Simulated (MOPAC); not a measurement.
# CH6FNSSi (SMILES NC(F)([SiH3])S): MNDOD

We compute a structure relaxation of CH6FNSSi. 

Program for the calculation: MOPAC 23.2.5.

10 further runs of the same task are left out: 1 that didn't finish, 9 set aside as unsound or not needed.

### 1 The system as given

CH6FNSSi: 11 atoms, total charge 0, spin state singlet. As SMILES, `NC(F)([SiH3])S`. All atoms were displaced at random from a relaxed shape. The run starts from this shape.

Bond lengths: N1–C2 1.394 Å, C2–F3 1.445 Å, C2–Si4 1.903 Å, C2–S5 1.826 Å, N1–H6 1.022 Å, N1–H7 1.014 Å, Si4–H8 1.502 Å, Si4–H9 1.469 Å, Si4–H10 1.485 Å, S5–H11 1.343 Å. Some angles: N1–C2–F3 112.0°, N1–C2–Si4 113.5°, N1–C2–S5 111.1°, F3–C2–Si4 107.1°, F3–C2–S5 102.1°, Si4–C2–S5 110.3°, C2–N1–H6 112.2°, C2–N1–H7 113.7°, C2–Si4–H8 108.7°, C2–Si4–H9 108.2°.

### 2 A geometry optimisation at MNDOD

Input file input.mop:

```
MNDOD DISP GNORM=0.02 CYCLES=300 BONDS EF GRADIENTS AUX(PRECISION=9) THREADS=1
MNDOD optimise
NC(F)([SiH3])S
N     -0.262816 1     0.934781 1     1.109587 1
C      0.042246 1     0.519003 1    -0.185398 1
F      1.072101 1     1.334620 1    -0.786581 1
Si     0.629198 1    -1.288339 1    -0.284233 1
S     -1.368203 1     0.789614 1    -1.313094 1
H      0.515745 1     0.789092 1     1.755481 1
H     -0.596622 1     1.891123 1     1.163632 1
H      1.140404 1    -1.552905 1    -1.671041 1
H     -0.513642 1    -2.160188 1     0.017134 1
H      1.699914 1    -1.500689 1     0.722612 1
H     -2.254401 1     0.158425 1    -0.526034 1
```

The run is started by

```sh
$ mopac input.mop
```

input.out:

```text
MOPAC v23.2.5
MNDOD CALCULATION RESULTS

 *  MNDOD      - The MNDOD Hamiltonian to be used
 *  EF         - USE EF ROUTINE FOR MINIMUM SEARCH
 *  THREADS=1  - MULTI-THREADING NOT USED
 *  CYCLES=    - DO A MAXIMUM OF 300 STEPS
 *  GNORM      - EXIT WHEN GRADIENT NORM DROPS BELOW 0.020
 *  AUX        - OUTPUT AUXILIARY INFORMATION
 *  GRADIENTS  - ALL GRADIENTS TO BE PRINTED
 *  DISP       - PRINT DISPERSION AND HYDROGEN BOND ENERGIES
 *  BONDS      - FINAL BOND-ORDER MATRIX TO BE PRINTED
MNDOD DISP GNORM=0.02 CYCLES=300 BONDS EF GRADIENTS AUX(PRECISION=9) THREADS=1
 MNDOD optimise
 NC(F)([SiH3])S
   ATOM   CHEMICAL          X               Y               Z
  NUMBER   SYMBOL      (ANGSTROMS)     (ANGSTROMS)     (ANGSTROMS)

     1       N         -0.26281600  *   0.93478100  *   1.10958700  *
     2       C          0.04224600  *   0.51900300  *  -0.18539800  *
     3       F          1.07210100  *   1.33462000  *  -0.78658100  *
     4      Si          0.62919800  *  -1.28833900  *  -0.28423300  *
     5       S         -1.36820300  *   0.78961400  *  -1.31309400  *
     6       H          0.51574500  *   0.78909200  *   1.75548100  *
     7       H         -0.59662200  *   1.89112300  *   1.16363200  *
     8       H          1.14040400  *  -1.55290500  *  -1.67104100  *
     9       H         -0.51364200  *  -2.16018800  *   0.01713400  *
    10       H          1.69991400  *  -1.50068900  *   0.72261200  *
    11       H         -2.25440100  *   0.15842500  *  -0.52603400  *

          CARTESIAN COORDINATES

    NO.       ATOM           X           Y           Z

     1         N         -0.2628      0.9348      1.1096
     2         C          0.0422      0.5190     -0.1854
     3         F          1.0721      1.3346     -0.7866
     4        Si          0.6292     -1.2883     -0.2842
     5         S         -1.3682      0.7896     -1.3131
     6         H          0.5157      0.7891      1.7555
     7         H         -0.5966      1.8911      1.1636
     8         H          1.1404     -1.5529     -1.6710
     9         H         -0.5136     -2.1602      0.0171
    10         H          1.6999     -1.5007      0.7226
    11         H         -2.2544      0.1584     -0.5260

           Empirical Formula: C H6 N F Si S  =    11 atoms

      MOLECULAR POINT GROUP   :   C1

      RHF CALCULATION, NO. OF DOUBLY OCCUPIED LEVELS = 16

          Geometry optimization using EF

          DIAGONAL MATRIX USED AS START HESSIAN

 CYCLE:     1 TIME:   0.008 TIME LEFT:  2.00D  GRAD.:   181.869 HEAT: -20.94629
 CYCLE:     2 TIME:   0.012 TIME LEFT:  2.00D  GRAD.:    87.220 HEAT: -28.74429
 CYCLE:     3 TIME:   0.004 TIME LEFT:  2.00D  GRAD.:    68.002 HEAT: -31.65906
 CYCLE:     4 TIME:   0.012 TIME LEFT:  2.00D  GRAD.:    70.024 HEAT: -31.79976
 CYCLE:     5 TIME:   0.008 TIME LEFT:  2.00D  GRAD.:    36.220 HEAT: -32.95119
 CYCLE:     6 TIME:   0.008 TIME LEFT:  2.00D  GRAD.:    31.104 HEAT: -33.30262
 CYCLE:     7 TIME:   0.008 TIME LEFT:  2.00D  GRAD.:    18.118 HEAT: -33.56195
 CYCLE:     8 TIME:   0.004 TIME LEFT:  2.00D  GRAD.:    21.152 HEAT: -33.68332
 CYCLE:     9 TIME:   0.004 TIME LEFT:  2.00D  GRAD.:    18.300 HEAT: -33.83163
 CYCLE:    10 TIME:   0.008 TIME LEFT:  2.00D  GRAD.:     6.868 HEAT: -33.96649
 CYCLE:    11 TIME:   0.004 TIME LEFT:  2.00D  GRAD.:    10.533 HEAT: -33.99494
 CYCLE:    12 TIME:   0.008 TIME LEFT:  2.00D  GRAD.:     4.563 HEAT: -34.04431
 CYCLE:    13 TIME:   0.004 TIME LEFT:  2.00D  GRAD.:     5.182 HEAT: -34.06289
 CYCLE:    14 TIME:   0.004 TIME LEFT:  2.00D  GRAD.:     4.500 HEAT: -34.08364
 CYCLE:    15 TIME:   0.008 TIME LEFT:  2.00D  GRAD.:     2.417 HEAT: -34.09621
 CYCLE:    16 TIME:   0.004 TIME LEFT:  2.00D  GRAD.:     1.955 HEAT: -34.10603
 CYCLE:    17 TIME:   0.008 TIME LEFT:  2.00D  GRAD.:     2.187 HEAT: -34.11220
 CYCLE:    18 TIME:   0.004 TIME LEFT:  2.00D  GRAD.:     1.778 HEAT: -34.11867
 CYCLE:    19 TIME:   0.008 TIME LEFT:  2.00D  GRAD.:     1.709 HEAT: -34.12328
 CYCLE:    20 TIME:   0.008 TIME LEFT:  2.00D  GRAD.:     2.054 HEAT: -34.13110
 CYCLE:    21 TIME:   0.012 TIME LEFT:  2.00D  GRAD.:     2.556 HEAT: -34.14104
 CYCLE:    22 TIME:   0.008 TIME LEFT:  2.00D  GRAD.:     2.533 HEAT: -34.15313
 CYCLE:    23 TIME:   0.008 TIME LEFT:  2.00D  GRAD.:     1.716 HEAT: -34.15950
 CYCLE:    24 TIME:   0.012 TIME LEFT:  2.00D  GRAD.:     2.152 HEAT: -34.17155
 CYCLE:    25 TIME:   0.008 TIME LEFT:  2.00D  GRAD.:     2.295 HEAT: -34.18043
 CYCLE:    26 TIME:   0.008 TIME LEFT:  2.00D  GRAD.:     2.336 HEAT: -34.18994
 CYCLE:    27 TIME:   0.012 TIME LEFT:  2.00D  GRAD.:     1.799 HEAT: -34.19267
 CYCLE:    28 TIME:   0.008 TIME LEFT:  2.00D  GRAD.:     0.764 HEAT: -34.19486
 CYCLE:    29 TIME:   0.008 TIME LEFT:  2.00D  GRAD.:     0.754 HEAT: -34.19653
 CYCLE:    30 TIME:   0.004 TIME LEFT:  2.00D  GRAD.:     1.040 HEAT: -34.19830
 CYCLE:    31 TIME:   0.008 TIME LEFT:  2.00D  GRAD.:     0.870 HEAT: -34.19982
 CYCLE:    32 TIME:   0.004 TIME LEFT:  2.00D  GRAD.:     0.617 HEAT: -34.20118
 CYCLE:    33 TIME:   0.008 TIME LEFT:  2.00D  GRAD.:     0.575 HEAT: -34.20177
 CYCLE:    34 TIME:   0.004 TIME LEFT:  2.00D  GRAD.:     0.782 HEAT: -34.20332
 CYCLE:    35 TIME:   0.008 TIME LEFT:  2.00D  GRAD.:     0.662 HEAT: -34.20399
 CYCLE:    36 TIME:   0.004 TIME LEFT:  2.00D  GRAD.:     0.679 HEAT: -34.20589
 CYCLE:    37 TIME:   0.008 TIME LEFT:  2.00D  GRAD.:     0.483 HEAT: -34.20661
 CYCLE:    38 TIME:   0.004 TIME LEFT:  2.00D  GRAD.:     0.527 HEAT: -34.20753
 CYCLE:    39 TIME:   0.008 TIME LEFT:  2.00D  GRAD.:     0.493 HEAT: -34.20799
 CYCLE:    40 TIME:   0.004 TIME LEFT:  2.00D  GRAD.:     0.808 HEAT: -34.20975
 CYCLE:    41 TIME:   0.008 TIME LEFT:  2.00D  GRAD.:     0.704 HEAT: -34.21035
 CYCLE:    42 TIME:   0.008 TIME LEFT:  2.00D  GRAD.:     0.769 HEAT: -34.21177
 CYCLE:    43 TIME:   0.004 TIME LEFT:  2.00D  GRAD.:     0.855 HEAT: -34.21303
 CYCLE:    44 TIME:   0.008 TIME LEFT:  2.00D  GRAD.:     0.376 HEAT: -34.21420
 CYCLE:    45 TIME:   0.004 TIME LEFT:  2.00D  GRAD.:     0.494 HEAT: -34.21449
 CYCLE:    46 TIME:   0.008 TIME LEFT:  2.00D  GRAD.:     0.414 HEAT: -34.21484
 CYCLE:    47 TIME:   0.004 TIME LEFT:  2.00D  GRAD.:     0.267 HEAT: -34.21515
 CYCLE:    48 TIME:   0.008 TIME LEFT:  2.00D  GRAD.:     0.197 HEAT: -34.21532
 CYCLE:    49 TIME:   0.008 TIME LEFT:  2.00D  GRAD.:     0.065 HEAT: -34.21533
 CYCLE:    50 TIME:   0.004 TIME LEFT:  2.00D  GRAD.:     0.136 HEAT: -34.21527
 CYCLE:    51 TIME:   0.008 TIME LEFT:  2.00D  GRAD.:     0.064 HEAT: -34.21530
 CYCLE:    52 TIME:   0.004 TIME LEFT:  2.00D  GRAD.:     0.171 HEAT: -34.21534
 CYCLE:    53 TIME:   0.008 TIME LEFT:  2.00D  GRAD.:     0.064 HEAT: -34.21534
 CYCLE:    54 TIME:   0.004 TIME LEFT:  2.00D  GRAD.:     0.057 HEAT: -34.21528
 CYCLE:    55 TIME:   0.008 TIME LEFT:  2.00D  GRAD.:     0.051 HEAT: -34.21531
 CYCLE:    56 TIME:   0.004 TIME LEFT:  2.00D  GRAD.:     0.052 HEAT: -34.21533
 CYCLE:    57 TIME:   0.008 TIME LEFT:  2.00D  GRAD.:     0.115 HEAT: -34.21540
 CYCLE:    58 TIME:   0.004 TIME LEFT:  2.00D  GRAD.:     0.111 HEAT: -34.21543
 CYCLE:    59 TIME:   0.008 TIME LEFT:  2.00D  GRAD.:     0.057 HEAT: -34.21546
 CYCLE:    60 TIME:   0.004 TIME LEFT:  2.00D  GRAD.:     0.086 HEAT: -34.21543
 CYCLE:    61 TIME:   0.008 TIME LEFT:  2.00D  GRAD.:     0.061 HEAT: -34.21545
 CYCLE:    62 TIME:   0.004 TIME LEFT:  2.00D  GRAD.:     0.121 HEAT: -34.21546
 CYCLE:    63 TIME:   0.008 TIME LEFT:  2.00D  GRAD.:     0.052 HEAT: -34.21547
 CYCLE:    64 TIME:   0.004 TIME LEFT:  2.00D  GRAD.:     0.049 HEAT: -34.21545
 CYCLE:    65 TIME:   0.008 TIME LEFT:  2.00D  GRAD.:     0.045 HEAT: -34.21546
 CYCLE:    66 TIME:   0.004 TIME LEFT:  2.00D  GRAD.:     0.158 HEAT: -34.21549
 CYCLE:    67 TIME:   0.008 TIME LEFT:  2.00D  GRAD.:     0.070 HEAT: -34.21552
 CYCLE:    68 TIME:   0.004 TIME LEFT:  2.00D  GRAD.:     0.057 HEAT: -34.21549
 CYCLE:    69 TIME:   0.008 TIME LEFT:  2.00D  GRAD.:     0.056 HEAT: -34.21550
 CYCLE:    70 TIME:   0.012 TIME LEFT:  2.00D  GRAD.:     1.301 HEAT: -34.20856
 CYCLE:    71 TIME:   0.004 TIME LEFT:  2.00D  GRAD.:     0.075 HEAT: -34.21555
 CYCLE:    72 TIME:   0.008 TIME LEFT:  2.00D  GRAD.:     0.077 HEAT: -34.21555
 CYCLE:    73 TIME:   0.004 TIME LEFT:  2.00D  GRAD.:     0.053 HEAT: -34.21556
 CYCLE:    74 TIME:   0.004 TIME LEFT:  2.00D  GRAD.:     0.032 HEAT: -34.21554
 CYCLE:    75 TIME:   0.008 TIME LEFT:  2.00D  GRAD.:     0.010 HEAT: -34.21556

     GRADIENT =  0.01031 IS LESS THAN CUTOFF =  0.02000

 -------------------------------------------------------------------------------
 MNDOD DISP GNORM=0.02 CYCLES=300 BONDS EF GRADIENTS AUX(PRECISION=9) THREADS=1
 MNDOD optimise
 NC(F)([SiH3])S

     GEOMETRY OPTIMISED USING EIGENVECTOR FOLLOWING (EF).
     SCF FIELD WAS ACHIEVED

                              MNDOD CALCULATION

          FINAL HEAT OF FORMATION =        -34.21556 KCAL/MOL =    -143.15788 KJ/MOL

          TOTAL ENERGY            =     -27083.46872 KCAL/MOL = ELECTRONIC ENERGY + CORE-CORE REPULSION
          ENERGY OF ATOMS         =      27049.25316 KCAL/MOL
                              SUM =        -34.21556 KCAL/MOL
          DISPERSION ENERGY       =          0.00000 KCAL/MOL
                              SUM =        -34.21556 KCAL/MOL = FINAL HEAT OF FORMATION

          TOTAL ENERGY            =      -1174.42733 EV
          ELECTRONIC ENERGY       =      -3640.55802 EV
          CORE-CORE REPULSION     =       2466.13069 EV
          COSMO AREA              =        139.79 SQUARE ANGSTROMS
          COSMO VOLUME            =        136.81 CUBIC ANGSTROMS

          GRADIENT NORM           =          0.01031          =       0.00311 PER ATOM
          IONIZATION POTENTIAL    =          9.461801 EV
          HOMO LUMO ENERGIES (EV) =         -9.462  1.065
          NO. OF FILLED LEVELS    =         16
          MOLECULAR WEIGHT        =        111.2090         POINT GROUP:  C1

          MOLECULAR DIMENSIONS (Angstroms)

            Atom       Atom       Distance
            H     8    H     7     4.79548
            H    11    H    10     4.21164
            H     9    F     3     3.52274

          SCF CALCULATIONS        =         80

          WALL-CLOCK TIME         =      0.508 SECONDS
          COMPUTATION TIME        =      0.433 SECONDS

       FINAL  POINT  AND  DERIVATIVES

   PARAMETER     ATOM    TYPE            VALUE        GRADIENT
      1          1  N    CARTESIAN X    -0.279508     -0.000258  KCAL/ANGSTROM
      2          1  N    CARTESIAN Y     0.947431     -0.002112  KCAL/ANGSTROM
      3          1  N    CARTESIAN Z     1.158204      0.001184  KCAL/ANGSTROM
      4          2  C    CARTESIAN X     0.075246     -0.001265  KCAL/ANGSTROM
      5          2  C    CARTESIAN Y     0.546660     -0.000873  KCAL/ANGSTROM
      6          2  C    CARTESIAN Z    -0.220230      0.001237  KCAL/ANGSTROM
      7          3  F    CARTESIAN X     1.073804      0.000642  KCAL/ANGSTROM
      8          3  F    CARTESIAN Y     1.339733     -0.002382  KCAL/ANGSTROM
      9          3  F    CARTESIAN Z    -0.732391      0.001117  KCAL/ANGSTROM
     10          4 Si    CARTESIAN X     0.655449     -0.001103  KCAL/ANGSTROM
     11          4 Si    CARTESIAN Y    -1.326940     -0.000482  KCAL/ANGSTROM
     12          4 Si    CARTESIAN Z    -0.302969      0.000348  KCAL/ANGSTROM
     13          5  S    CARTESIAN X    -1.382117      0.004552  KCAL/ANGSTROM
     14          5  S    CARTESIAN Y     0.734374     -0.001170  KCAL/ANGSTROM
     15          5  S    CARTESIAN Z    -1.342801     -0.001611  KCAL/ANGSTROM
     16          6  H    CARTESIAN X     0.522111      0.000106  KCAL/ANGSTROM
     17          6  H    CARTESIAN Y     0.891881      0.001633  KCAL/ANGSTROM
     18          6  H    CARTESIAN Z     1.772019      0.000565  KCAL/ANGSTROM
     19          7  H    CARTESIAN X    -0.589367     -0.002360  KCAL/ANGSTROM
     20          7  H    CARTESIAN Y     1.907589      0.000024  KCAL/ANGSTROM
     21          7  H    CARTESIAN Z     1.209483     -0.000832  KCAL/ANGSTROM
     22          8  H    CARTESIAN X     1.055308      0.003615  KCAL/ANGSTROM
     23          8  H    CARTESIAN Y    -1.592825      0.001708  KCAL/ANGSTROM
     24          8  H    CARTESIAN Z    -1.625787     -0.001457  KCAL/ANGSTROM
     25          9  H    CARTESIAN X    -0.425866     -0.002812  KCAL/ANGSTROM
     26          9  H    CARTESIAN Y    -2.150480      0.000870  KCAL/ANGSTROM
     27          9  H    CARTESIAN Z     0.063177     -0.001575  KCAL/ANGSTROM
     28         10  H    CARTESIAN X     1.737353     -0.002598  KCAL/ANGSTROM
     29         10  H    CARTESIAN Y    -1.512946      0.000307  KCAL/ANGSTROM
     30         10  H    CARTESIAN Z     0.580368      0.002590  KCAL/ANGSTROM
     31         11  H    CARTESIAN X    -2.427327      0.001481  KCAL/ANGSTROM
     32         11  H    CARTESIAN Y     0.432125      0.002478  KCAL/ANGSTROM
     33         11  H    CARTESIAN Z    -0.567295     -0.001567  KCAL/ANGSTROM

   ATOM   CHEMICAL          X               Y               Z
  NUMBER   SYMBOL      (ANGSTROMS)     (ANGSTROMS)     (ANGSTROMS)

     1       N         -0.27950837  *   0.94743141  *   1.15820365  *
     2       C          0.07524620  *   0.54665959  *  -0.22022976  *
     3       F          1.07380391  *   1.33973320  *  -0.73239087  *
     4      Si          0.65544923  *  -1.32694048  *  -0.30296866  *
     5       S         -1.38211719  *   0.73437392  *  -1.34280104  *
     6       H          0.52211112  *   0.89188067  *   1.77201862  *
     7       H         -0.58936656  *   1.90758941  *   1.20948283  *
     8       H          1.05530806  *  -1.59282460  *  -1.62578711  *
     9       H         -0.42586603  *  -2.15047959  *   0.06317677  *
    10       H          1.73735287  *  -1.51294624  *   0.58036841  *
    11       H         -2.42732655  *   0.43212512  *  -0.56729480  *

                             CARTESIAN COORDINATES

   1    N       -0.279508375     0.947431407     1.158203651
   2    C        0.075246202     0.546659585    -0.220229756
   3    F        1.073803907     1.339733195    -0.732390870
   4   Si        0.655449234    -1.326940480    -0.302968658
   5    S       -1.382117187     0.734373918    -1.342801036
   6    H        0.522111122     0.891880674     1.772018625
   7    H       -0.589366556     1.907589411     1.209482833
   8    H        1.055308058    -1.592824603    -1.625787111
   9    H       -0.425866032    -2.150479588     0.063176774
  10    H        1.737352869    -1.512946243     0.580368412
  11    H       -2.427326546     0.432125117    -0.567294803

           Empirical Formula: C H6 N F Si S  =    11 atoms

      MOLECULAR POINT GROUP   :   C1

                  EIGENVALUES
 -47.34646 -35.24446 -26.07654 -20.37375 -19.26107 -18.45869 -17.85005 -17.11361
 -16.60198 -14.60616 -14.00545 -13.95219 -12.60489 -11.88754 -10.80459  -9.46180
   1.06502   1.24100   2.03273   2.21231   2.45314   2.68027   3.04166   4.03453
   5.08222   5.14326  12.02018  12.09096  12.91841  13.00390  13.35327  19.80498
  19.90801  20.01314  20.20095  20.72066

              NET ATOMIC CHARGES AND DIPOLE CONTRIBUTIONS

  ATOM NO.   TYPE          CHARGE      No. of ELECS.   s-Pop       p-Pop       d-Pop
    1          N          -0.280180        5.2802     1.61150     3.66868
    2          C          -0.098904        4.0989     1.30098     2.79792
    3          F          -0.216814        7.2168     1.87376     5.34305
    4         Si           1.127599        2.8724     1.00172     1.64297     0.22771
    5          S           0.054121        5.9459     1.74717     4.13087     0.06783
    6          H           0.122438        0.8776     0.87756
    7          H           0.121163        0.8788     0.87884
    8          H          -0.271028        1.2710     1.27103
    9          H          -0.273376        1.2734     1.27338
   10          H          -0.282142        1.2821     1.28214
   11          H          -0.002877        1.0029     1.00288
 DIPOLE           X         Y         Z       TOTAL
 POINT-CHG.    -0.759    -1.349     0.320     1.581
 HYBRID         0.469     1.037     1.152     1.619
 SUM           -0.290    -0.312     1.471     1.532

          ATOMIC ORBITAL ELECTRON POPULATIONS

     Atom    s        px        py        pz      x^2-y^2     xz        z^2       yz        xy
    1  N   1.61150   1.33914   1.27031   1.05922
    2  C   1.30098   0.85564   1.08871   0.85358
    3  F   1.87376   1.66322   1.79169   1.88813
    4 Si   1.00172   0.57065   0.49041   0.58191   0.04809   0.04560   0.04645   0.03094   0.05663
    5  S   1.74717   0.90876   1.92804   1.29407   0.01425   0.02844   0.01006   0.00503   0.01006
    6  H   0.87756
    7  H   0.87884
    8  H   1.27103
    9  H   1.27338
   10  H   1.28214
   11  H   1.00288

          BONDING CONTRIBUTION OF EACH M.O.

  0.9344  1.2488  1.3846  1.5344  1.5090  1.5910  1.7610  1.2342  0.7418  1.0385
  1.8263  1.8422  1.2994  0.5515  0.6523  0.1786 -1.9285 -1.9493 -1.9031 -1.5577
 -1.7247 -1.4412 -1.7308 -1.8753 -1.8953 -1.9078 -0.0534 -0.0578 -0.3369 -0.3248
 -0.3433 -0.0174 -0.0233 -0.0270 -0.0761 -0.1541

            (VALENCIES)   BOND ORDERS

     1  N     (2.994)     7  H 0.959     2  C 0.958     6  H 0.958     4 Si 0.043     3  F 0.041     5  S 0.032

     2  C     (3.691)     5  S 0.969     1  N 0.958     3  F 0.894     4 Si 0.824

     3  F     (1.069)     2  C 0.894     4 Si 0.066     5  S 0.057     1  N 0.041

     4 Si     (3.688)     8  H 0.892     9  H 0.891    10  H 0.884     2  C 0.824     5  S 0.074     3  F 0.066
                          1  N 0.043

     5  S     (2.144)    11  H 0.990     2  C 0.969     4 Si 0.074     3  F 0.057     1  N 0.032     6  H 0.012

     6  H     (0.985)     1  N 0.958     5  S 0.012

     7  H     (0.985)     1  N 0.959

     8  H     (0.927)     4 Si 0.892     9  H 0.011    10  H 0.011

     9  H     (0.925)     4 Si 0.891     8  H 0.011    10  H 0.011

    10  H     (0.920)     4 Si 0.884     8  H 0.011     9  H 0.011

    11  H     (1.000)     5  S 0.990

 *                    *
 * JOB ENDED NORMALLY *
 *                    *

 TOTAL JOB TIME:             0.51 SECONDS

 == MOPAC DONE ==
```

Wall time 0.55 s (1 thread of AMD EPYC 7R43 (Zen 3), shared host).

Step by step:

| step | energy from the first frame kept (eV) | largest force (eV/Å) |
| --- | --- | --- |
| 0 | 0.0000 | 5.4074 |
| 3 | -0.4707 | 1.9855 |
| 6 | -0.5471 | 0.3723 |
| 9 | -0.5646 | 0.1716 |
| 12 | -0.5688 | 0.1359 |
| 15 | -0.5707 | 0.0363 |
| 18 | -0.5714 | 0.0337 |
| 21 | -0.5727 | 0.0504 |
| 24 | -0.5739 | 0.0458 |
| 27 | -0.5745 | 0.0155 |
| 30 | -0.5747 | 0.0174 |
| 33 | -0.5749 | 0.0165 |
| 36 | -0.5750 | 0.0111 |
| 39 | -0.5752 | 0.0158 |
| 42 | -0.5753 | 0.0259 |
| 45 | -0.5754 | 0.0127 |
| 48 | -0.5754 | 0.0016 |
| 51 | -0.5754 | 0.0051 |
| 54 | -0.5754 | 0.0011 |
| 57 | -0.5754 | 0.0032 |
| 60 | -0.5754 | 0.0013 |
| 63 | -0.5754 | 0.0013 |
| 66 | -0.5754 | 0.0014 |
| 69 | -0.5751 | 0.0275 |
| 72 | -0.5754 | 0.0012 |
| 74 | -0.5754 | 0.0002 |

After the run. Bond lengths: N1–C2 1.479 Å, C2–F3 1.374 Å, C2–Si4 1.963 Å, C2–S5 1.849 Å, N1–H6 1.011 Å, N1–H7 1.010 Å, Si4–H8 1.407 Å, Si4–H9 1.408 Å, Si4–H10 1.409 Å, S5–H11 1.336 Å. Some angles: N1–C2–F3 111.4°, N1–C2–Si4 111.6°, N1–C2–S5 110.4°, F3–C2–Si4 108.7°, F3–C2–S5 106.7°, Si4–C2–S5 107.7°, C2–N1–H6 111.1°, C2–N1–H7 112.2°, C2–Si4–H8 107.7°, C2–Si4–H9 108.7°.

### 3 Results

Level: MNDOD.

| quantity | value |
| --- | --- |
| total energy at the end | -43.15941 Eh |
| dipole moment | 1.53 D |
| HOMO energy | -9.46 eV |
| LUMO energy | 1.06 eV |
| HOMO–LUMO gap | 10.53 eV |
| heat of formation | -34.2 kcal/mol |

At the final geometry: Bond lengths: N1–C2 1.479 Å, C2–F3 1.374 Å, C2–Si4 1.963 Å, C2–S5 1.849 Å, N1–H6 1.011 Å, N1–H7 1.010 Å, Si4–H8 1.407 Å, Si4–H9 1.408 Å, Si4–H10 1.409 Å, S5–H11 1.336 Å. Some angles: N1–C2–F3 111.4°, N1–C2–Si4 111.6°, N1–C2–S5 110.4°, F3–C2–Si4 108.7°, F3–C2–S5 106.7°, Si4–C2–S5 107.7°, C2–N1–H6 111.1°, C2–N1–H7 112.2°, C2–Si4–H8 107.7°, C2–Si4–H9 108.7°. The optimisation took 74 steps and changed the energy by -0.575 eV.
